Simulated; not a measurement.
# AlH₃O₃ + H₂: a complex and its separated parts

The complex below is one end of an elementary step. How strongly is it bound against its free parts?

The runs use an electronic-structure code, Gaussian basis; PBE0-D4/def2-TZVP structures, single points in def2-TZVPP, no counterpoise correction.

Levels: SPW92, PBE-D4, BLYP-D4, r2SCAN-D4, B97M-V, PBE0-D4, B3LYP-D4, r2SCAN0-D4, BHLYP-D4, CAM-B3LYP-D4, wB97X-V, wB97M-V, B2PLYP, PBE-QIDH, RPA on PBE, Hartree-Fock, MP2, CCSD, CCSD(T).

Cores are frozen in the correlated methods. B3LYP uses VWN-RPA correlation. B2PLYP carries no dispersion term here.

94 further runs of the same task are left out: 94 set aside as unsound or not needed. Runs told in other sessions of the task aren't counted.

**1. The system as given**

The complex: 9 atoms, charge 0, spin multiplicity 1.

Atoms are counted from 1 here; the program's logs count them from 0.

Bond lengths: Al1–O3 1.691 Å, Al1–O4 1.697 Å, Al1–O6 1.688 Å, H2–H5 0.752 Å, O3–H7 0.954 Å, O4–H8 0.954 Å, O6–H9 0.955 Å. Angles: O3–Al1–O4 124.9°, O3–Al1–O6 116.1°, O4–Al1–O6 118.6°, Al1–O3–H7 124.5°, Al1–O4–H8 125.0°, Al1–O6–H9 121.5°.

Coordinates:

| atom | x (Å) | y (Å) | z (Å) |
| --- | --- | --- | --- |
| Al1 | -0.00069 | 0.47915 | 0.13276 |
| H2 | 1.01639 | -1.57286 | -0.58183 |
| O3 | 0.32630 | 1.03604 | -1.42996 |
| O4 | -1.49654 | -0.12763 | 0.65502 |
| H5 | 0.42145 | -1.84156 | -0.20787 |
| O6 | 1.21854 | 0.71608 | 1.27620 |
| H7 | -0.29266 | 1.00501 | -2.15503 |
| H8 | -2.27855 | -0.19810 | 0.11277 |
| H9 | 1.08566 | 0.50376 | 2.19795 |

Its parts: AlH₃O₃ holds atoms 1, 3, 4, 6, 7, 8, 9; H₂ holds atoms 2, 5. Each part counts its atoms afresh in its own runs.

**2. Relaxing AlH₃O₃ alone**

The input, relax-a/in.yaml:

```yaml
crystal:
  periodic: [false, false, false]
  atoms:
    - {symbol: Al, position_ang: [-0.000690, 0.479152, 0.132759]}
    - {symbol: O, position_ang: [0.326301, 1.036037, -1.429961]}
    - {symbol: O, position_ang: [-1.496542, -0.127629, 0.655020]}
    - {symbol: O, position_ang: [1.218537, 0.716084, 1.276196]}
    - {symbol: H, position_ang: [-0.292656, 1.005012, -2.155031]}
    - {symbol: H, position_ang: [-2.278552, -0.198103, 0.112773]}
    - {symbol: H, position_ang: [1.085659, 0.503760, 2.197947]}
basis:
  gaussian: {orbitals: def2-TZVP}
hamiltonian: {xc: pbe0, dispersion: d4}
relax: {f_tol: 0.005, max_steps: 200}
```

The run is started by

```
dft run in.yaml --threads 4 --pin off --events-out ev --progress --plain --max-ram 9574MiB
```

The runs that follow: Relaxing H₂ alone; SPW92/def2-TZVPP; PBE-D4/def2-TZVPP; BLYP-D4/def2-TZVPP; r2SCAN-D4/def2-TZVPP; B97M-V/def2-TZVPP; PBE0-D4/def2-TZVPP; B3LYP-D4/def2-TZVPP; r2SCAN0-D4/def2-TZVPP; BHLYP-D4/def2-TZVPP; CAM-B3LYP-D4/def2-TZVPP; wB97X-V/def2-TZVPP; wB97M-V/def2-TZVPP; B2PLYP/def2-TZVPP; PBE-QIDH/def2-TZVPP; RPA on PBE/def2-TZVPP; CCSD(T)/def2-TZVPP; Vibrations of AlH₃O₃; Vibrations of H₂.

**Question.** What will these runs give? Wanted: complex less parts, CCSD(T)/def2-TZVPP; with zero-point energy; largest T1 diagnostic.

**Answer**, as computed:

| quantity | value |
| --- | --- |
| complex less parts, CCSD(T)/def2-TZVPP | -0.053 eV |
| with zero-point energy | +0.024 eV |
| largest T1 diagnostic | 0.012 |

At CCSD(T) the complex lies 0.053 eV below its parts. The functionals run from B3LYP-D4, off by 0.000 eV, to SPW92, off by -0.150 eV, against CCSD(T). Mean unsigned error by rung: LDA 0.150, GGA 0.028, meta-GGA 0.018, hybrid 0.024, range-separated hybrid 0.025, double hybrid 0.023 eV. The double hybrids carry no dispersion term here, unlike the levels marked D4 or V. PBE-D4 gives a relative energy 0.036 eV too low, an error of 68 % of the reference. No counterpoise was applied, and triple zeta lacks some correlation, so the CCSD(T) reference has a basis error of its own, and close matches with it are partly luck.

Time and hardware: 160 of the runs behind this (inputs of 2 to 9 atoms) took 0.1 to 64 s of wall time each (median 1.4 s), on 4 threads of Arm Neoverse V1. Among them: BLYP-D4/def2-TZVPP (7 runs, 2 to 9 atoms), 0.1 to 1.4 s each; B3LYP-D4/def2-TZVPP (7 runs, 2 to 9 atoms), 0.1 to 1.8 s each; r2SCAN-D4/def2-TZVPP (7 runs, 2 to 9 atoms), 0.3 to 2.6 s each; wB97X-V/def2-TZVPP (7 runs, 2 to 9 atoms), 0.15 to 4.8 s each; wB97M-V/def2-TZVPP (7 runs, 2 to 9 atoms), 0.2 to 5.5 s each; PBE0-D4/def2-TZVP (2 runs, 9 atoms), 27 to 64 s each. This isn't a like-for-like benchmark. The hosts were shared, so the times are rough. The program was a development build.
